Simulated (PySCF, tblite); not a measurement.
# C₆H₁₁Cl: diradical character, part 2 of 2

tblite 0.8.0 and PySCF 2.14.0. Atoms count from 0.

## 6. Diradical character: TPSS/def2-SVP, other SCF options, geometry of multiplicity 3

The job: settings as JSON, then the geometry in Å.

```
{"job": {"kind": "bs", "xc": "TPSS", "basis": "def2-SVP", "rks": true, "grid": 2, "scf": {"level_shift": 0.1, "damp": 0.3, "max_cycle": 76}}, "charge": 0, "high_spin_multiplicity": 3}
C      2.961292    -0.326947    -0.583933
C      1.620908     0.261716    -0.338710
C      0.691234    -0.641071     0.467839
C     -0.679951    -0.047873     0.765634
C     -1.543011     0.203600    -0.479931
C     -2.913559     0.683976    -0.181499
Cl    -4.022035    -0.386449     0.575314
H      3.094748    -1.411631    -0.632237
H      3.798816     0.300742    -0.897777
H      1.143015     0.507486    -1.311597
H      1.724860     1.237982     0.171714
H      1.184868    -0.889701     1.422336
H      0.566982    -1.600754    -0.066238
H     -1.234354    -0.731716     1.428869
H     -0.566686     0.897594     1.324989
H     -1.062916     0.950362    -1.133615
H     -1.603403    -0.735084    -1.061471
H     -3.178425     1.740500    -0.099703
```

Method: TPSS/def2-SVP high-spin, broken-symmetry and restricted single points, gas phase.

The log of the run:

```text
high-spin state, multiplicity 3
damping 0.30 in the first 6 cycles
final grid: 138088 points
cycle   1  E = -695.0594645421  dE =  2.177e-01  |g| = 2.474e-01  |ddm| = 2.999e+00
cycle   2  E = -695.0906876326  dE = -3.122e-02  |g| = 1.136e-01  |ddm| = 4.069e-01
cycle   3  E = -695.0963942841  dE = -5.707e-03  |g| = 5.417e-02  |ddm| = 1.527e-01
cycle   4  E = -695.0977642333  dE = -1.370e-03  |g| = 2.803e-02  |ddm| = 9.219e-02
cycle   5  E = -695.0981381960  dE = -3.740e-04  |g| = 1.545e-02  |ddm| = 4.020e-02
cycle   6  E = -695.0981086494  dE =  2.955e-05  |g| = 1.905e-02  |ddm| = 4.079e-02
cycle   7  E = -695.0979548814  dE =  1.538e-04  |g| = 2.600e-02  |ddm| = 4.575e-02
cycle   8  E = -695.0982995708  dE = -3.447e-04  |g| = 3.821e-03  |ddm| = 2.267e-02
cycle   9  E = -695.0983082200  dE = -8.649e-06  |g| = 7.264e-04  |ddm| = 5.298e-03
cycle  10  E = -695.0983086700  dE = -4.499e-07  |g| = 2.596e-04  |ddm| = 1.560e-03
cycle  11  E = -695.0983087134  dE = -4.341e-08  |g| = 6.347e-05  |ddm| = 3.866e-04
cycle  12  E = -695.0983087162  dE = -2.826e-09  |g| = 2.904e-05  |ddm| = 1.084e-04
level shift removed, Fock matrix diagonalised once more
converged SCF energy = -695.0983087162

broken-symmetry state, M_S = 0, start: spins of the second site flipped
damping 0.30 in the first 6 cycles
final grid: 138088 points
cycle   1  E = -695.0979749265  dE = -3.363e-03  |g| = 1.401e-02  |ddm| = 1.161e-01
cycle   2  E = -695.0981705657  dE = -1.956e-04  |g| = 8.000e-03  |ddm| = 2.036e-02
cycle   3  E = -695.0982389344  dE = -6.837e-05  |g| = 4.799e-03  |ddm| = 1.134e-02
cycle   4  E = -695.0982650684  dE = -2.613e-05  |g| = 2.987e-03  |ddm| = 6.701e-03
cycle   5  E = -695.0982755471  dE = -1.048e-05  |g| = 1.882e-03  |ddm| = 4.211e-03
cycle   6  E = -695.0982813631  dE = -5.816e-06  |g| = 9.094e-04  |ddm| = 4.142e-03
cycle   7  E = -695.0982826021  dE = -1.239e-06  |g| = 5.372e-04  |ddm| = 2.029e-03
cycle   8  E = -695.0982828375  dE = -2.354e-07  |g| = 5.034e-04  |ddm| = 1.197e-03
cycle   9  E = -695.0982830322  dE = -1.947e-07  |g| = 7.072e-05  |ddm| = 7.734e-04
cycle  10  E = -695.0982830386  dE = -6.484e-09  |g| = 1.569e-05  |ddm| = 1.808e-04
level shift removed, Fock matrix diagonalised once more
converged SCF energy = -695.0982830386

<S^2> high spin = 2.0094, broken symmetry = 1.0093
E(HS) - E(BS) = -5.64 cm-1
J_noodleman = 5.64 cm-1
J_unprojected = 2.82 cm-1
J_yamaguchi = 5.63 cm-1

restricted closed-shell singlet
damping 0.30 in the first 6 cycles
final grid: 138088 points
cycle   1  E = -689.3320940797  dE =  5.372e+00  |g| = 3.029e+00  |ddm| = 6.171e+00
cycle   2  E = -649.3902468227  dE =  3.994e+01  |g| = 7.968e+00  |ddm| = 5.304e+01
cycle   3  E = -556.0603651730  dE =  9.333e+01  |g| = 1.214e+01  |ddm| = 6.074e+01
cycle   4  E = -424.0122971262  dE =  1.320e+02  |g| = 1.770e+01  |ddm| = 6.307e+01
cycle   5  E = -525.6533991774  dE = -1.016e+02  |g| = 9.710e+00  |ddm| = 6.297e+01
cycle   6  E = -253.7998133667  dE =  2.719e+02  |g| = 2.013e+01  |ddm| = 6.347e+01
cycle   7  E = -308.2955330465  dE = -5.450e+01  |g| = 1.241e+01  |ddm| = 6.917e+01
cycle   8  E = -599.0495592415  dE = -2.908e+02  |g| = 1.187e+01  |ddm| = 4.999e+01
cycle   9  E = -657.1114891980  dE = -5.806e+01  |g| = 6.199e+00  |ddm| = 3.788e+01
cycle  10  E = -627.0828899312  dE =  3.003e+01  |g| = 1.012e+01  |ddm| = 4.303e+01
cycle  11  E = -692.6893081097  dE = -6.561e+01  |g| = 2.487e+00  |ddm| = 3.299e+01
cycle  12  E = -689.1184706639  dE =  3.571e+00  |g| = 3.332e+00  |ddm| = 8.460e+00
cycle  13  E = -694.3424959128  dE = -5.224e+00  |g| = 1.289e+00  |ddm| = 8.006e+00
cycle  14  E = -694.4485105725  dE = -1.060e-01  |g| = 1.184e+00  |ddm| = 2.894e+00
cycle  15  E = -694.7119967101  dE = -2.635e-01  |g| = 7.056e-01  |ddm| = 7.849e-01
cycle  16  E = -695.0467185942  dE = -3.347e-01  |g| = 1.072e-01  |ddm| = 1.543e+00
cycle  17  E = -694.9133560134  dE =  1.334e-01  |g| = 6.040e-01  |ddm| = 8.475e-01
cycle  18  E = -694.7694924099  dE =  1.439e-01  |g| = 7.528e-01  |ddm| = 5.034e-01
cycle  19  E = -694.6932453197  dE =  7.625e-02  |g| = 7.900e-01  |ddm| = 3.213e-01
cycle  20  E = -694.6683509575  dE =  2.489e-02  |g| = 7.967e-01  |ddm| = 1.801e-01
cycle  21  E = -694.6696176016  dE = -1.267e-03  |g| = 7.819e-01  |ddm| = 1.068e-01
cycle  22  E = -694.6649515074  dE =  4.666e-03  |g| = 7.865e-01  |ddm| = 5.837e-02
cycle  23  E = -694.6817626664  dE = -1.681e-02  |g| = 7.543e-01  |ddm| = 7.878e-02
cycle  24  E = -694.6947616898  dE = -1.300e-02  |g| = 7.263e-01  |ddm| = 6.117e-02
cycle  25  E = -694.7597693295  dE = -6.501e-02  |g| = 5.821e-01  |ddm| = 3.052e-01
cycle  26  E = -694.4840685424  dE =  2.757e-01  |g| = 1.048e+00  |ddm| = 2.493e+00
cycle  27  E = -694.4794738361  dE =  4.595e-03  |g| = 1.049e+00  |ddm| = 1.829e-01
cycle  28  E = -694.4587604773  dE =  2.071e-02  |g| = 1.074e+00  |ddm| = 1.319e-01
cycle  29  E = -694.4430730445  dE =  1.569e-02  |g| = 1.091e+00  |ddm| = 1.197e-01
cycle  30  E = -694.4535861088  dE = -1.051e-02  |g| = 1.074e+00  |ddm| = 5.514e-02
cycle  31  E = -694.5057600083  dE = -5.217e-02  |g| = 1.007e+00  |ddm| = 2.217e-01
cycle  32  E = -694.5905979011  dE = -8.484e-02  |g| = 8.880e-01  |ddm| = 3.754e-01
cycle  33  E = -694.7496702354  dE = -1.591e-01  |g| = 5.912e-01  |ddm| = 7.904e-01
cycle  34  E = -694.3390678349  dE =  4.106e-01  |g| = 1.253e+00  |ddm| = 2.623e+00
cycle  35  E = -694.4032978296  dE = -6.423e-02  |g| = 1.171e+00  |ddm| = 1.428e-01
cycle  36  E = -694.4605317593  dE = -5.723e-02  |g| = 1.094e+00  |ddm| = 1.971e-01
cycle  37  E = -694.5346645200  dE = -7.413e-02  |g| = 9.931e-01  |ddm| = 2.984e-01
cycle  38  E = -694.6121443368  dE = -7.748e-02  |g| = 8.755e-01  |ddm| = 2.925e-01
cycle  39  E = -694.6701591482  dE = -5.801e-02  |g| = 7.732e-01  |ddm| = 2.297e-01
cycle  40  E = -694.7518206021  dE = -8.166e-02  |g| = 6.045e-01  |ddm| = 4.078e-01
cycle  41  E = -694.5877727576  dE =  1.640e-01  |g| = 8.950e-01  |ddm| = 2.427e+00
cycle  42  E = -694.5094036541  dE =  7.837e-02  |g| = 1.010e+00  |ddm| = 3.176e-01
cycle  43  E = -694.5630326147  dE = -5.363e-02  |g| = 9.286e-01  |ddm| = 1.813e-01
cycle  44  E = -694.6450963510  dE = -8.206e-02  |g| = 7.997e-01  |ddm| = 3.631e-01
cycle  45  E = -694.6868290187  dE = -4.173e-02  |g| = 7.239e-01  |ddm| = 2.047e-01
cycle  46  E = -694.7878245741  dE = -1.010e-01  |g| = 5.206e-01  |ddm| = 5.781e-01
cycle  47  E = -694.7550396820  dE =  3.278e-02  |g| = 8.129e-01  |ddm| = 2.262e+00
cycle  48  E = -694.4784929054  dE =  2.765e-01  |g| = 1.089e+00  |ddm| = 7.833e-01
cycle  49  E = -694.5443095660  dE = -6.582e-02  |g| = 9.795e-01  |ddm| = 2.816e-01
cycle  50  E = -694.6851601658  dE = -1.409e-01  |g| = 7.428e-01  |ddm| = 5.288e-01
cycle  51  E = -694.6436198291  dE =  4.154e-02  |g| = 8.200e-01  |ddm| = 1.747e-01
cycle  52  E = -694.6377797336  dE =  5.840e-03  |g| = 8.301e-01  |ddm| = 6.193e-02
cycle  53  E = -694.6055623304  dE =  3.222e-02  |g| = 8.850e-01  |ddm| = 1.289e-01
cycle  54  E = -694.6992052204  dE = -9.364e-02  |g| = 7.159e-01  |ddm| = 3.886e-01
cycle  55  E = -694.4190328864  dE =  2.802e-01  |g| = 1.139e+00  |ddm| = 2.593e+00
cycle  56  E = -694.4389771394  dE = -1.994e-02  |g| = 1.106e+00  |ddm| = 1.099e-01
cycle  57  E = -694.4714234432  dE = -3.245e-02  |g| = 1.067e+00  |ddm| = 1.174e-01
cycle  58  E = -694.6102701857  dE = -1.388e-01  |g| = 8.651e-01  |ddm| = 5.771e-01
cycle  59  E = -694.6730071918  dE = -6.274e-02  |g| = 7.545e-01  |ddm| = 2.600e-01
cycle  60  E = -694.7561717203  dE = -8.316e-02  |g| = 5.816e-01  |ddm| = 4.526e-01
cycle  61  E = -694.5965813457  dE =  1.596e-01  |g| = 9.029e-01  |ddm| = 2.449e+00
cycle  62  E = -694.4901270241  dE =  1.065e-01  |g| = 1.057e+00  |ddm| = 3.904e-01
cycle  63  E = -694.5543366799  dE = -6.421e-02  |g| = 9.612e-01  |ddm| = 2.183e-01
cycle  64  E = -694.6169887239  dE = -6.265e-02  |g| = 8.618e-01  |ddm| = 2.286e-01
cycle  65  E = -694.6500980969  dE = -3.311e-02  |g| = 8.050e-01  |ddm| = 1.708e-01
cycle  66  E = -694.5614395648  dE =  8.866e-02  |g| = 9.553e-01  |ddm| = 3.280e-01
cycle  67  E = -694.6070873796  dE = -4.565e-02  |g| = 8.818e-01  |ddm| = 1.729e-01
cycle  68  E = -694.6303511218  dE = -2.326e-02  |g| = 8.243e-01  |ddm| = 2.477e+00
cycle  69  E = -694.5395151706  dE =  9.084e-02  |g| = 9.676e-01  |ddm| = 3.935e-01
cycle  70  E = -694.6263756281  dE = -8.686e-02  |g| = 8.273e-01  |ddm| = 3.153e-01
cycle  71  E = -694.7379805283  dE = -1.116e-01  |g| = 6.139e-01  |ddm| = 5.728e-01
cycle  72  E = -694.5910559868  dE =  1.469e-01  |g| = 9.114e-01  |ddm| = 2.449e+00
cycle  73  E = -694.5453273336  dE =  4.573e-02  |g| = 9.798e-01  |ddm| = 1.968e-01
cycle  74  E = -694.5009823896  dE =  4.434e-02  |g| = 1.041e+00  |ddm| = 1.628e-01
cycle  75  E = -694.4852280397  dE =  1.575e-02  |g| = 1.062e+00  |ddm| = 6.045e-02
cycle  76  E = -694.4368094322  dE =  4.842e-02  |g| = 1.127e+00  |ddm| = 1.533e-01
SCF not converged, last energy = -694.4368094322
```

It took 6.2 min on 1 thread of Intel Xeon at 2.70GHz, shared host; peak memory 0.59 GiB.

The closed-shell SCF did not converge, so its energy is left aside; the high-spin and broken-symmetry states did.

From this job:

```tsv
quantity	value
J (Yamaguchi)	6 cm⁻¹
low less high spin, projected	0.0 kcal/mol
```

## 7. Diradical character: CASSCF and SC-NEVPT2/def2-SVP (2,2) in methanol, geometry of multiplicity 3

The job, as its differences from that of step 6:

```diff
@@ -1,2 +1,2 @@
-{"job": {"kind": "bs", "xc": "TPSS", "basis": "def2-SVP", "rks": true, "grid": 2, "scf": {"level_shift": 0.1, "damp": 0.3, "max_cycle": 76}}, "charge": 0, "high_spin_multiplicity": 3}
+{"job": {"kind": "cas", "basis": "def2-SVP", "active": "magnetic", "solvent": "methanol"}, "charge": 0, "high_spin_multiplicity": 3}
 C      2.961292    -0.326947    -0.583933
```

Method: CASSCF and SC-NEVPT2/def2-SVP spin states, IEF-PCM methanol.

The log of the run:

```text
start orbitals: natural orbitals of the high-spin HF determinant (converged)
active space: 2 electrons in 2 orbitals, 31 closed; orbitals optimised for multiplicities 3 1
macro   0  E = -692.7053035363  dE =  0.000e+00  |g| = 1.839e-02
macro   1  E = -692.7053823433  dE = -7.881e-05  |g| = 8.460e-03
macro   2  E = -692.7054042055  dE = -2.186e-05  |g| = 3.822e-03
macro   3  E = -692.7054065516  dE = -2.346e-06  |g| = 1.580e-03
macro   4  E = -692.7054072623  dE = -7.108e-07  |g| = 6.265e-04
macro   5  E = -692.7054073867  dE = -1.243e-07  |g| = 3.389e-04
macro   6  E = -692.7054074090  dE = -2.234e-08  |g| = 1.018e-04
CASSCF converged, mean energy = -692.7054074090
2S+1 = 3  root 0  E(CAS) = -692.70541815  E(NEVPT2) = -693.64926909  occupations 1.000 1.000
2S+1 = 1  root 0  E(CAS) = -692.70539666  E(NEVPT2) = -693.64924621  occupations 1.007 0.993
2S+1 = 1  root 1  E(CAS) = -692.28233523  E(NEVPT2) = -693.38708491  occupations 2.000 0.000
2S+1 = 1  root 2  E(CAS) = -692.25365076  E(NEVPT2) = -693.47332292  occupations 2.000 0.000
D(spin-spin) = -0.0127 cm-1, E/D = 0.021
D(spin-orbit) = 0.0000 cm-1, D(total) = -0.0127 cm-1, E/D = 0.022
```

Run time: 24 s. Hardware: 1 thread of Intel Xeon at 2.70GHz, shared host; peak memory 0.61 GiB.

The solvent's field is frozen at that of the high-spin determinant; only differences between these total energies have meaning.

From this job:

```tsv
quantity	value
J (CASSCF)	2 cm⁻¹
J (NEVPT2)	3 cm⁻¹
low less high spin (NEVPT2)	0.0 kcal/mol
diradical index y0	0.99
zero-field D	-0.013 cm⁻¹
```

## 8. Diradical character: CASSCF and SC-NEVPT2/def2-SVP (8,8), other SCF options, geometry of multiplicity 3

The job: settings as JSON, then the geometry in Å.

```
{"job": {"kind": "cas", "basis": "def2-SVP", "active": "natural", "max": 8, "scf": {"max_cycle": 71}, "max_cycle": 30}, "charge": 0, "high_spin_multiplicity": 3}
C      5.595953    -0.617832    -1.103458
C      3.063030     0.494565    -0.640060
C      1.306225    -1.211432     0.884075
C     -1.284903    -0.090466     1.446819
C     -2.915828     0.384743    -0.906926
C     -5.505752     1.292509    -0.342979
Cl    -7.600440    -0.730273     1.087171
H      5.848145    -2.667559    -1.194738
H      7.178623     0.568312    -1.696529
H      2.159955     0.958996    -2.478525
H      3.259468     2.339415     0.324488
H      2.239045    -1.681268     2.687788
H      1.071426    -3.024945    -0.125170
H     -2.332559    -1.382724     2.700134
H     -1.070867     1.696183     2.503832
H     -2.008592     1.795899    -2.142192
H     -3.029951    -1.389088    -2.005862
H     -6.006270     3.289023    -0.188409
```

With the program's defaults for keys left out, this is: CASSCF and SC-NEVPT2/def2-SVP spin states, gas phase.

The log of the run:

```text
start orbitals: natural orbitals of the high-spin HF determinant (not converged)
active space: 8 electrons in 8 orbitals, 28 closed; orbitals optimised for multiplicities 3 1
macro   0  E = -689.9716339492  dE =  0.000e+00  |g| = 3.157e-01
macro   1  E = -690.0241014567  dE = -5.247e-02  |g| = 3.197e-01
macro   2  E = -690.0191937279  step rejected
macro   3  E = -690.0489763066  dE = -2.487e-02  |g| = 4.830e-01
macro   4  E = -690.0705226641  dE = -2.155e-02  |g| = 8.128e-01
macro   5  E = -690.0957880890  dE = -2.527e-02  |g| = 5.740e-01
macro   6  E = -690.1698731072  dE = -7.409e-02  |g| = 4.022e-01
macro   7  E = -690.2020417438  dE = -3.217e-02  |g| = 1.608e-01
macro   8  E = -690.2322310178  dE = -3.019e-02  |g| = 2.349e-01
macro   9  E = -690.2290294266  step rejected
macro  10  E = -690.2419338170  dE = -9.703e-03  |g| = 2.419e-01
macro  11  E = -690.2537391154  dE = -1.181e-02  |g| = 1.457e-01
macro  12  E = -690.2588269540  dE = -5.088e-03  |g| = 6.452e-02
macro  13  E = -690.2610237128  dE = -2.197e-03  |g| = 6.547e-02
macro  14  E = -690.2623038343  dE = -1.280e-03  |g| = 1.421e-01
macro  15  E = -690.2625447287  dE = -2.409e-04  |g| = 1.455e-01
macro  16  E = -690.2725272258  dE = -9.982e-03  |g| = 5.616e-02
macro  17  E = -690.2747032086  dE = -2.176e-03  |g| = 1.230e-01
macro  18  E = -690.2869254308  dE = -1.222e-02  |g| = 1.231e-01
macro  19  E = -690.3024489664  dE = -1.552e-02  |g| = 2.501e-01
macro  20  E = -690.3241177797  dE = -2.167e-02  |g| = 8.718e-02
macro  21  E = -690.3270449461  dE = -2.927e-03  |g| = 6.361e-02
macro  22  E = -690.3280199431  dE = -9.750e-04  |g| = 2.707e-02
macro  23  E = -690.3282386602  dE = -2.187e-04  |g| = 1.749e-02
macro  24  E = -690.3283707231  dE = -1.321e-04  |g| = 1.669e-02
macro  25  E = -690.3284489401  dE = -7.822e-05  |g| = 9.552e-03
macro  26  E = -690.3284705381  dE = -2.160e-05  |g| = 4.695e-03
macro  27  E = -690.3284810843  dE = -1.055e-05  |g| = 4.413e-03
macro  28  E = -690.3284980180  dE = -1.693e-05  |g| = 6.448e-03
macro  29  E = -690.3285194576  dE = -2.144e-05  |g| = 7.085e-03
macro  30  E = -690.3285350936  dE = -1.564e-05  |g| = 4.679e-03
CASSCF not converged, mean energy = -690.3285350936
2S+1 = 3  root 0  E(CAS) = -690.32550735  E(NEVPT2) = -691.18691636  occupations 1.682 1.677 1.661 1.000 1.000 0.334 0.323 0.323
2S+1 = 3  root 1  E(CAS) = -690.27650963  occupations 1.677 1.674 1.278 1.002 0.998 0.722 0.327 0.323
2S+1 = 1  root 0  E(CAS) = -690.33156284  E(NEVPT2) = -691.19406927  occupations 1.682 1.677 1.661 1.278 0.722 0.334 0.323 0.323
2S+1 = 1  root 1  E(CAS) = -690.27020076  occupations 1.667 1.610 1.075 1.000 0.999 0.924 0.391 0.333
2S+1 = 1  root 2  E(CAS) = -690.26870740  occupations 1.665 1.664 1.016 1.000 1.000 0.984 0.336 0.336
```

Wall time 61 s (1 thread of Intel Xeon at 2.70GHz, shared host); peak memory 0.61 GiB.

What is wrong: the input is at fault (coordinates in bohr read as angstrom), so numbers printed on the way are no properties; the log names what stopped the run.

## 9. Spin gaps side by side

J for H = −2J S1·S2; the gap is low spin less high spin (projected; unprojected where the broken-symmetry state collapsed; or NEVPT2):

```tsv
step	level	geometry	J (cm⁻¹)	gap (kcal/mol)	time
4	CASSCF and SC-NEVPT2/def2-SVP (2,2)	geometry of multiplicity 3	3	0.0	22 s
5	TPSS/def2-SVP	geometry of multiplicity 3	6	0.0	7.1 min
6	TPSS/def2-SVP, other SCF options	geometry of multiplicity 3	6	0.0	6.2 min
7	CASSCF and SC-NEVPT2/def2-SVP (2,2) in methanol	geometry of multiplicity 3	3	0.0	24 s
```

CASSCF times leave out a start SCF that an earlier step had already made.

## 10. Summary of results

What follows sums up all 2 parts.

```
                                                                                             quantity                                                                                             value
                 J (CASSCF) (step 4, CASSCF and SC-NEVPT2/def2-SVP (2,2), geometry of multiplicity 3)                                                                                            2 cm⁻¹
                 J (NEVPT2) (step 4, CASSCF and SC-NEVPT2/def2-SVP (2,2), geometry of multiplicity 3)                                                                                            3 cm⁻¹
low less high spin (NEVPT2) (step 4, CASSCF and SC-NEVPT2/def2-SVP (2,2), geometry of multiplicity 3)                                                                                      0.0 kcal/mol
         diradical index y0 (step 4, CASSCF and SC-NEVPT2/def2-SVP (2,2), geometry of multiplicity 3)                                                                                              0.99
                                                                       J (geometry of multiplicity 3)  3 (CASSCF and SC-NEVPT2/def2-SVP (2,2) in methanol) to 6 cm⁻¹ (TPSS/def2-SVP, other SCF options)
                                                                                                 runs                                                                1 failed, 0 ended on unsound input
```

**Reading.** The levels (geometry of multiplicity 3) with a meaningful J put the high-spin state lower (ferromagnetic coupling), from 3 to 6 cm⁻¹.
